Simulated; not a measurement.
# NbTe2: what a guessed cell relaxes into, part 3 of 4

Where does this trial cell of NbTe2 go when cell and atoms are let free?

DFT PBE, scalar-relativistic, plane waves, PAW.

**4. Coarse relaxation, continued**

The end of the coarse run is made exact in the group found at a tolerance of 0.06 Å and reduced to its primitive cell.

input.yaml

```yaml
crystal:
  lattice:
    - [5.4719791578, 0.0, 0.0]
    - [0.0, 5.4719791578, 0.0]
    - [0.0, 0.0, 3.0890058958]
  atoms:
    - { symbol: Nb, position: [0.0, 0.0, 0.8849755817] }
    - { symbol: Te, position: [0.5, 0.0, 0.7755222191] }
    - { symbol: Te, position: [0.0, 0.5, 0.7755222191] }
basis:
  ecutwfc: 420
kpoints:
  mp_grid: { grid: [4, 4, 6] }
hamiltonian:
  xc: pbe
scf:
  occupations: { method: gaussian, width: 0.1 }
  lower_state_search: "off"
output:
  forces: true
  stress: true
  eigenvalues: true
relax:
  adjacent_minimum: "off"
  f_tol: 0.04
  max_steps: 70
  cell: { stress_tol: 0.4 }
```

The run is started by

```sh
$ dft run input.yaml --threads 1 --pin off --max-ram 2560MiB --backend cpu --events-out ev --progress --plain --runs-dir out
```

The log of the run:

```text
Warning: RAYON_NUM_THREADS=1 ignored (pool sized by the plan → 1); use --threads N
Engine: dft, x86_64-unknown-linux-gnu
Pseudopotentials: kind: paw
Pseudopotential: Nb, paw, valence charge 13, recommended cutoff 420 eV (normal), Nb.paw
Pseudopotential: Te, paw, valence charge 16, recommended cutoff 420 eV (normal), Te.paw
Functional definition: PBE
  parameter kappa = 0.804
  parameter beta = 0.06672455060314922
  exchange = pbe_x(kappa = kappa, mu = beta*pi^2/3)
  correlation = pbe_c(beta = beta)
Crystal: 3 atoms, lattice volume = 92.493 Å³
Basis set: ecut = 420 eV, 1799 PW (Γ), exchange–correlation on 80×80×48 points (8 copies of the dense FFT grid, shifted against one another)
Bands: 27, of which v1, the nominal top of the filled ones, is band 23 counted from 1 (22 counted from 0)
Symmetry: 8 space group operations
Space group: P4mm (ITA 99), of the structure as read, at distance tolerance 4.5e-5 Å
k-points: 24 of 96 (time reversal used)
Non-local potential: Nb, projectors of the file, l = 0: 3, l = 1: 2, l = 2: 2, l = 3: 1
Non-local potential: Te, projectors of the file, l = 0: 2, l = 1: 2, l = 2: 2, l = 3: 2
PAW form: soft (Blöchl's): semilocal exchange-correlation on the pseudo side does not see the compensation charge
PAW one-centre angular grid: Nb, 590 points (default); XC on 64 Gauss nodes
PAW one-centre angular grid: Te, 590 points (default); XC on 64 Gauss nodes
Initial density: superposition of atomic densities (neutral atoms: chi_scale 0, normalization atom), corrected by the library's trained network
Initial wavefunctions: pseudopotential atomic-orbital guess
Functional: x = pbe(κ = 0.804, μ = 0.2195149727645171), c = pbe(β = 0.06672455060314922)
SCF iter   1: F=—  HF=-18511.219935 eV  |F-HF|=—  |Δ(HF+E_count)|=         —  Δρ=6.50e-3  dr2=1.75e-2  ethr=1.77e-3  ⟨swp⟩=6.2  Hψ=2899  notcnv=0
preconditioner: auto → LDOS  [metal: Δε(μ)=0.036 eV  Ē_g=6.261 eV  σ=0.100 eV  W_gap=0.20  n_scr=22 (ndim 8)  ℏωp=15.9 eV  f_vac=0.096  D(μ)=3.71/eV (n_scr^D=38)  β→1.0]
SCF iter   2: F=—  HF=-18511.220329 eV  |F-HF|=—  |Δ(HF+E_count)|=   3.95e-4  Δρ=2.55e-3  dr2=9.38e-3  ethr=3.88e-5  ⟨swp⟩=2.0  Hψ=1426  notcnv=0  defer=4
SCF iter   3: F=—  HF=-18511.218326 eV  |F-HF|=—  |Δ(HF+E_count)|=   2.00e-3  Δρ=7.29e-4  dr2=3.31e-4  ethr=2.08e-5  ⟨swp⟩=2.0  Hψ=1135  notcnv=0  defer=4
SCF iter   4: F=—  HF=-18511.218339 eV  |F-HF|=—  |Δ(HF+E_count)|=   1.26e-5  Δρ=2.50e-4  dr2=5.66e-5  ethr=7.36e-7  ⟨swp⟩=2.0  Hψ=1146  notcnv=0  defer=4
SCF iter   5: F=—  HF=-18511.218320 eV  |F-HF|=—  |Δ(HF+E_count)|=   1.88e-5  Δρ=8.27e-5  dr2=1.73e-5  ethr=1.26e-7  ⟨swp⟩=2.0  Hψ=1139  notcnv=0  defer=4
SCF iter   6: F=—  HF=-18511.218318 eV  |F-HF|=—  |Δ(HF+E_count)|=   1.44e-6  Δρ=1.71e-5  dr2=5.96e-7  ethr=3.84e-8  ⟨swp⟩=1.8  Hψ=683  notcnv=0  defer=4
SCF iter   7: F=-18511.218318 eV  HF=-18511.218318 eV  |F-HF|=4.80e-9  |Δ(HF+E_count)|=   2.14e-8  Δρ=4.89e-6  dr2=2.72e-8  ethr=2.22e-10  ⟨swp⟩=7.7  Hψ=2849  notcnv=0
SCF 1 converged in 7 iterations: F = -18511.218318 eV  dr2 = 2.72e-8
relax step   1: F+E_penalty+E_count = -18511.21831833 eV  Δ(F+E_penalty+E_count) = +0.000e0 eV  max|allowed force component| = 3.608e-1 eV/Å  Δτ_max = 0.0000 Å  P = +0.121 GPa  Ω = 92.493 Å³  (7 SCF iters, dr2 threshold 1.00e-7 eV, accepted)
Crystal: 3 atoms, lattice volume = 95.470 Å³
Basis set: ecut = 420 eV, 1855 PW (Γ), exchange–correlation on 80×80×48 points (8 copies of the dense FFT grid, shifted against one another)
Initial density: handed on by an earlier stage of this run
Initial wavefunctions: those handed on with the density
iter 1 solved again at ethr=2.55e-4 eV; its pass at ethr=3.10e-3 eV (dr2=1.15e-1 eV) is discarded
SCF iter   1: F=—  HF=-18511.335324 eV  |F-HF|=—  |Δ(HF+E_count)|=         —  Δρ=9.28e-3  dr2=1.16e-1  ethr=2.55e-4  ⟨swp⟩=1.1  Hψ=3901  notcnv=0
preconditioner: auto → LDOS  [metal: Δε(μ)=0.060 eV  Ē_g=6.218 eV  σ=0.100 eV  W_gap=0.33  n_scr=22 (ndim 8)  ℏωp=15.7 eV  f_vac=0.098  D(μ)=1.60/eV (n_scr^D=8)  β→1.0]
SCF iter   2: F=—  HF=-18511.317110 eV  |F-HF|=—  |Δ(HF+E_count)|=   1.82e-2  Δρ=5.27e-3  dr2=3.75e-2  ethr=2.55e-4  ⟨swp⟩=3.0  Hψ=1112  notcnv=0
SCF iter   3: F=—  HF=-18511.308892 eV  |F-HF|=—  |Δ(HF+E_count)|=   8.22e-3  Δρ=1.06e-3  dr2=1.69e-3  ethr=8.34e-5  ⟨swp⟩=2.1  Hψ=1028  notcnv=0
SCF iter   4: F=—  HF=-18511.308751 eV  |F-HF|=—  |Δ(HF+E_count)|=   1.40e-4  Δρ=2.52e-4  dr2=6.67e-5  ethr=3.76e-6  ⟨swp⟩=2.8  Hψ=1193  notcnv=0
SCF iter   5: F=—  HF=-18511.308745 eV  |F-HF|=—  |Δ(HF+E_count)|=   6.84e-6  Δρ=8.00e-5  dr2=5.71e-6  ethr=1.48e-7  ⟨swp⟩=2.0  Hψ=911  notcnv=0
SCF iter   6: F=—  HF=-18511.308748 eV  |F-HF|=—  |Δ(HF+E_count)|=   3.12e-6  Δρ=1.71e-5  dr2=3.36e-7  ethr=1.27e-8  ⟨swp⟩=2.0  Hψ=897  notcnv=0
SCF iter   7: F=-18511.308748 eV  HF=-18511.308748 eV  |F-HF|=1.50e-8  |Δ(HF+E_count)|=   1.81e-7  Δρ=5.50e-6  dr2=2.45e-8  ethr=6.67e-10  ⟨swp⟩=7.1  Hψ=2709  notcnv=0
SCF 2 converged in 7 iterations: F = -18511.308748 eV  dr2 = 2.45e-8
relax step   2: F+E_penalty+E_count = -18511.30874788 eV  Δ(F+E_penalty+E_count) = -9.043e-2 eV  max|allowed force component| = 8.074e-2 eV/Å  Δτ_max = 0.1922 Å  P = -0.720 GPa  Ω = 95.470 Å³  energy of the carried Pulay correction = -4.270e-4 eV  (7 SCF iters, dr2 threshold 3.00e-7 eV, accepted)
Crystal: 3 atoms, lattice volume = 93.843 Å³
Basis set: ecut = 420 eV, 1823 PW (Γ), exchange–correlation on 80×80×48 points (8 copies of the dense FFT grid, shifted against one another)
iter 1 solved again at ethr=5.22e-5 eV; its pass at ethr=3.10e-3 eV (dr2=2.35e-2 eV) is discarded
SCF iter   1: F=—  HF=-18511.322138 eV  |F-HF|=—  |Δ(HF+E_count)|=         —  Δρ=3.21e-3  dr2=2.38e-2  ethr=5.22e-5  ⟨swp⟩=1.1  Hψ=3294  notcnv=0
preconditioner: auto → LDOS  [metal: Δε(μ)=0.061 eV  Ē_g=6.233 eV  σ=0.100 eV  W_gap=0.32  n_scr=22 (ndim 8)  ℏωp=15.8 eV  f_vac=0.096  D(μ)=1.77/eV (n_scr^D=8)  β→1.0]
SCF iter   2: F=—  HF=-18511.319410 eV  |F-HF|=—  |Δ(HF+E_count)|=   2.73e-3  Δρ=1.92e-3  dr2=7.93e-3  ethr=5.22e-5  ⟨swp⟩=2.0  Hψ=902  notcnv=0
SCF iter   3: F=—  HF=-18511.318228 eV  |F-HF|=—  |Δ(HF+E_count)|=   1.18e-3  Δρ=3.72e-4  dr2=2.61e-4  ethr=1.76e-5  ⟨swp⟩=2.0  Hψ=879  notcnv=0
SCF iter   4: F=—  HF=-18511.318199 eV  |F-HF|=—  |Δ(HF+E_count)|=   2.91e-5  Δρ=8.02e-5  dr2=5.63e-6  ethr=5.80e-7  ⟨swp⟩=3.0  Hψ=1171  notcnv=0
SCF iter   5: F=—  HF=-18511.318200 eV  |F-HF|=—  |Δ(HF+E_count)|=   9.10e-7  Δρ=2.73e-5  dr2=4.64e-7  ethr=1.25e-8  ⟨swp⟩=2.0  Hψ=1161  notcnv=0
SCF iter   6: F=-18511.318200 eV  HF=-18511.318200 eV  |F-HF|=1.72e-8  |Δ(HF+E_count)|=   2.90e-7  Δρ=5.36e-6  dr2=1.51e-8  ethr=6.67e-10  ⟨swp⟩=7.0  Hψ=2763  notcnv=0
SCF 3 converged in 6 iterations: F = -18511.318200 eV  dr2 = 1.51e-8
relax step   3: F+E_penalty+E_count = -18511.31820012 eV  Δ(F+E_penalty+E_count) = -9.452e-3 eV  max|allowed force component| = 5.183e-2 eV/Å  Δτ_max = 0.0545 Å  P = +0.142 GPa  Ω = 93.843 Å³  energy of the carried Pulay correction = -1.953e-4 eV  (6 SCF iters, dr2 threshold 3.00e-7 eV, accepted)
Crystal: 3 atoms, lattice volume = 94.086 Å³
iter 1 solved again at ethr=2.64e-6 eV; its pass at ethr=3.10e-3 eV (dr2=1.19e-3 eV) is discarded
SCF iter   1: F=—  HF=-18511.319411 eV  |F-HF|=—  |Δ(HF+E_count)|=         —  Δρ=9.70e-4  dr2=1.31e-3  ethr=2.64e-6  ⟨swp⟩=3.2  Hψ=3413  notcnv=0
preconditioner: auto → LDOS  [insulator: Δε(μ)=0.152 eV  Ē_g=6.256 eV  σ=0.100 eV  W_gap=0.56  n_scr=22 (ndim 8)  ℏωp=15.8 eV  f_vac=0.098  D(μ)=1.76/eV (n_scr^D=8)  ε∞_Penn≈7.4  β→1.0]
SCF iter   2: F=—  HF=-18511.319230 eV  |F-HF|=—  |Δ(HF+E_count)|=   1.81e-4  Δρ=5.92e-4  dr2=4.91e-4  ethr=2.64e-6  ⟨swp⟩=2.1  Hψ=980  notcnv=0
SCF iter   3: F=—  HF=-18511.319119 eV  |F-HF|=—  |Δ(HF+E_count)|=   1.11e-4  Δρ=1.06e-4  dr2=1.66e-5  ethr=1.09e-6  ⟨swp⟩=2.3  Hψ=1023  notcnv=0
SCF iter   4: F=—  HF=-18511.319109 eV  |F-HF|=—  |Δ(HF+E_count)|=   9.84e-6  Δρ=2.59e-5  dr2=6.48e-7  ethr=3.70e-8  ⟨swp⟩=2.6  Hψ=1156  notcnv=0
SCF iter   5: F=-18511.319109 eV  HF=-18511.319109 eV  |F-HF|=4.43e-8  |Δ(HF+E_count)|=   1.48e-8  Δρ=7.32e-6  dr2=2.84e-8  ethr=3.73e-10  ⟨swp⟩=7.0  Hψ=2795  notcnv=0
SCF 4 converged in 5 iterations: F = -18511.319109 eV  dr2 = 2.84e-8
relax step   4: F+E_penalty+E_count = -18511.31910913 eV  Δ(F+E_penalty+E_count) = -9.090e-4 eV  max|allowed force component| = 1.981e-3 eV/Å  Δτ_max = 0.0205 Å  P = -0.020 GPa  Ω = 94.086 Å³  energy of the carried Pulay correction = -2.303e-4 eV  (5 SCF iters, dr2 threshold 1.68e-7 eV, accepted)
Initial wavefunctions: pseudopotential atomic-orbital guess (no wavefunctions were taken with the density)
iter 1 solved again at ethr=1.28e-7 eV; its pass at ethr=3.10e-3 eV (dr2=5.75e-5 eV) is discarded
SCF iter   1: F=—  HF=-18511.318721 eV  |F-HF|=—  |Δ(HF+E_count)|=         —  Δρ=1.34e-4  dr2=4.50e-7  ethr=1.28e-7  ⟨swp⟩=4.3  Hψ=4945  notcnv=0
preconditioner: auto → LDOS  [insulator: Δε(μ)=0.145 eV  Ē_g=6.253 eV  σ=0.100 eV  W_gap=0.54  n_scr=22 (ndim 8)  ℏωp=15.8 eV  f_vac=0.098  D(μ)=1.77/eV (n_scr^D=8)  ε∞_Penn≈7.4  β→1.0]
SCF iter   2: F=—  HF=-18511.319325 eV  |F-HF|=—  |Δ(HF+E_count)|=   6.04e-4  Δρ=6.09e-6  dr2=9.20e-8  ethr=9.99e-10  ⟨swp⟩=2.8  Hψ=1203  notcnv=0
SCF iter   3: F=—  HF=-18511.319325 eV  |F-HF|=—  |Δ(HF+E_count)|=   1.05e-8  Δρ=3.53e-6  dr2=2.52e-8  ethr=2.04e-10  ⟨swp⟩=2.0  Hψ=1157  notcnv=0
SCF iter   4: F=-18511.319325 eV  HF=-18511.319325 eV  |F-HF|=4.37e-10  |Δ(HF+E_count)|=   3.56e-8  Δρ=6.42e-7  dr2=4.11e-10  ethr=4.27e-12  ⟨swp⟩=4.5  Hψ=3033  notcnv=0
SCF 5 converged in 4 iterations: F = -18511.319325 eV  dr2 = 4.11e-10
relax step   5: F+E_penalty+E_count = -18511.31932528 eV  Δ(F+E_penalty+E_count) = -2.161e-4 eV  max|allowed force component| = 2.004e-3 eV/Å  Δτ_max = 0.0000 Å  P = -0.021 GPa  Ω = 94.086 Å³  stress off target by 3.79e-2 GPa  SCF on the basis re-selected at this cell (its energy is not comparable with the rows above)  (4 SCF iters)
basis re-selected at this cell: Δ(F+E_penalty+E_count) = -2.161e-4 eV, ΔP = -0.001 GPa vs the last step (what re-selecting the basis moved, of the pressure what is left beyond the Pulay correction that the steps carried, after the strain that the cell walked since its last selection, with what the two solves' SCF thresholds leave and, on support functions, any second-order correction that the steps lacked; it is no measure of the basis error at this ecutwfc). This SCF's stress stands 3.79e-2 GPa from its target on what of the cell is left free (relax.cell.stress_tol is 4.00e-1 GPa) and its largest allowed force component is 2.00e-3 eV/Å (relax.f_tol is 4.00e-2 eV/Å): within both
SCF converged after 4 iterations
Free energy (F): -18511.319325 eV
Harris-Foulkes:  -18511.319325 eV  (|F-HF|=4.37e-10)
Internal energy: -18511.310477 eV  (E = F + TS)
E sigma→0 (E₀):  -18511.314901 eV
Entropy (-TS):   -0.008848 eV (-2.949 meV/atom)
Fermi energy:    9.317218 eV
--- Per-component energies (eV) ---
  E_band       = -694.648315
  E_kinetic    = 752.783380
  E_local      = -3911.902812  (includes V_loc(G=0)·N_el)
  E_nonlocal   = -499.220843
  E_hartree    = 2125.106341
  E_xc         = -421.994278
  E_vxc        = -418.433647  (∫ρ·V_xc dr)
  E_paw        = -12398.679130  (= ΣΔE_a)
  E_vpaw       = -868.087668  (= ΣTr[D̂ρ^β])
  E_aug_tail   = -0.000373  (compensation charges beyond the density's cutoff)
  E_ewald      = -4157.402762
  E_smearing   = -0.008848  (= −TS)
  E_closure    = -0.000000  (closes the sum)
  Σ components = -18511.319325   (vs F -18511.319325, Δ=0.00e0)
--- Forces (eV/Å), atoms counted from 1 ---
  atom   1  Nb     0.00000000     0.00000000     0.00200365
  atom   2  Te    -0.00000000     0.00000000    -0.00100226
  atom   3  Te    -0.00000000     0.00000000    -0.00100226
  max |Σ_I F_I| component: 8.67e-7 eV/Å
--- Stress (GPa, compression-positive) ---
       -0.037891       0.000000      -0.000000
        0.000000      -0.037891       0.000000
       -0.000000       0.000000       0.013021
  P = ⅓ Tr σ = -0.0209 GPa (-0.209 kbar)
--- Band table (eV; the first three rows and the last of 24) ---
  k-point 0: bands = ["-45.9360", "-27.7189", "-27.7166", "-27.6295", "-27.6295", "-27.6126", "-27.6126", "-27.5440", "-27.5439", "-27.5203", "-27.5099", "-22.1595", "-22.1595", "-21.5768", "-3.2972", "-2.3553", "5.3989", "5.3989", "7.5183", "8.1377", "8.1377", "8.4452", "10.0914", "10.8555", "10.8555", "11.3461", "11.6882"]
  k-point 1: bands = ["-45.9283", "-27.7014", "-27.6991", "-27.6343", "-27.6343", "-27.6174", "-27.6174", "-27.5435", "-27.5434", "-27.5199", "-27.5095", "-22.1503", "-22.1503", "-21.6669", "-2.9550", "-2.0244", "5.6812", "5.6812", "7.7364", "8.4128", "8.4128", "8.5985", "9.5152", "9.7940", "10.2225", "10.2225", "10.8215"]
  k-point 2: bands = ["-45.9130", "-27.6662", "-27.6638", "-27.6436", "-27.6436", "-27.6271", "-27.6271", "-27.5426", "-27.5425", "-27.5190", "-27.5088", "-22.1316", "-22.1316", "-21.8434", "-2.0668", "-1.1674", "5.5179", "6.4379", "6.4379", "6.7040", "8.7525", "8.7525", "8.9364", "9.3481", "9.3481", "10.6364", "10.9020"]
  k-point 23: bands = ["-45.9046", "-27.6523", "-27.6523", "-27.6491", "-27.6475", "-27.6338", "-27.6309", "-27.5510", "-27.5510", "-27.5136", "-27.5136", "-22.1008", "-22.1008", "-21.9274", "-0.5599", "-0.5599", "4.2888", "4.2888", "4.9536", "5.9431", "6.2128", "9.7590", "9.7590", "10.4121", "10.5437", "11.2070", "12.5016"]
--- Relaxed structure (4 steps of the walk, 4 accepted, 1 SCFs on fresh bases) ---
  F+E_penalty+E_count = -18511.31932528 eV   max|allowed force component| = 2.004e-3 eV/Å   (the final SCF, on the basis selected at the relaxed cell)
  cell:  # Å, volume = 94.0863 Å³
    - [5.4614011621013, -1.8059986468450762e-33, 2.1629329482701993e-17]
    - [-1.9225146885770165e-33, 5.4614011621013, -1.9225146885770165e-33]
    - [1.2210047656893732e-17, -1.0852854216945031e-33, 3.1544098374465612]
  atoms:
    - { symbol: Nb, position: [-8.031895696171526e-18, 2.9330185186011482e-36, 0.811744494999609] }
    - { symbol: Te, position: [0.5, -1.4665092593005955e-36, 0.8121377624501951] }
    - { symbol: Te, position: [4.0159478480857645e-18, 0.5, 0.8121377624501951] }
```

Wall time 9.3 s (1 thread of AMD EPYC 9R45 (Zen 5), shared host); peak memory 0.43 GiB.

Relaxation path:

```csv
step,E - E(step 1) (eV/cell),largest force component (eV/Å),pressure (GPa),volume (Å³)
1,0.0000,0.3608,0.12,92.49
2,-0.0904,0.0807,-0.72,95.47
3,-0.0999,0.0518,0.14,93.84
4,-0.1008,0.0020,-0.02,94.09
5,-0.1010,0.0020,-0.02,94.09
```

Step 1 is the start. Step 5 repeats the geometry before it on a plane-wave basis chosen anew for that cell, so its energy need not be comparable with the rows above.

|  | before | after | change |
| --- | --- | --- | --- |
| a (Å) | 5.472 | 5.461 | -0.2 % |
| b (Å) | 5.472 | 5.461 | -0.2 % |
| c (Å) | 3.089 | 3.154 | +2.1 % |
| volume (Å³/atom) | 30.83 | 31.36 | +1.7 % |
| shortest distance (Å) | 2.757 | 2.731 | -0.9 % |
| space group (0.01 Å) | P4mm | P4/mmm | changed |

Forces and stress were held to the start's 8 operations: a distortion of lower symmetry was not tested.

**5. Spin check on a coarse mesh**

input.yaml

```yaml
crystal:
  lattice:
    - [5.4614011621, 0.0, 0.0]
    - [0.0, 5.4614011621, 0.0]
    - [0.0, 0.0, 3.1544098374]
  atoms:
    - { symbol: Nb, position: [0.0, 0.0, 0.5], spin: 1.0 }
    - { symbol: Te, position: [0.5, 0.0, 0.5] }
    - { symbol: Te, position: [0.0, 0.5, 0.5] }
basis:
  ecutwfc: 420
kpoints:
  mp_grid: { grid: [4, 4, 6] }
hamiltonian:
  xc: pbe
scf:
  occupations: { method: gaussian, width: 0.1 }
  lower_state_search: "off"
output:
  forces: true
  stress: true
  eigenvalues: true
  populations: true
magnetization:
  spin_polarized: true
```

The run is started by

```sh
$ dft run input.yaml --threads 1 --pin off --max-ram 2560MiB --backend cpu --events-out ev --progress --plain --runs-dir out
```

The log of the run, shortened:

```text
[...]
SCF converged after 16 iterations
Magnetization: 0.0000 μB (22.5000 up, 22.5000 down)
Absolute magnetization: 0.0000 μB (∫|ρ↑−ρ↓|, with the PAW one-centre terms)
Spin contamination: 0.0000 ħ² per cell (⟨S²⟩ above its minimum at these occupations)
Per-site moments (μB) at R_I (Å): [(-2.640870223818369e-6, 1.126413989683125), (1.2365389272794097e-6, 1.126413989683125), (1.2365389273822988e-6, 1.126413989683125)]
[...]
--- Stress (GPa, compression-positive) ---
       -0.037824       0.000000       0.000000
        0.000000      -0.037824       0.000000
        0.000000       0.000000       0.013072
  P = ⅓ Tr σ = -0.0209 GPa (-0.209 kbar)
--- Band table (eV; the first three rows and the last of 48) ---
[...]
--- Löwdin populations: 3 sites ---
  site symbol       q [e]    m [muB]
     0     Nb     13.0413    -0.0000
     1     Te     15.9003     0.0000
     2     Te     15.9003     0.0000
  spilling = 0.003516 (of n_electrons = 45.000000)
```

Run time: 4 s. Hardware: 1 thread of AMD EPYC 9R45 (Zen 5), shared host; peak memory 0.48 GiB.

Per atom:

```tsv
atom	Löwdin electrons
Nb1	13.04
Te2	15.90
Te3	15.90
```

The Löwdin counts miss 0.16 of the 45 electrons, which the atomic orbitals do not span, so they are no charges.

The same cell is solved with trial moments on Nb. The largest site moment that stays is 0.00 μB and the cell's total 0.00 μB. The workflow keeps spin only above 0.25 μB on a site, so the next run goes without spin.

[end of part 3 of 4]
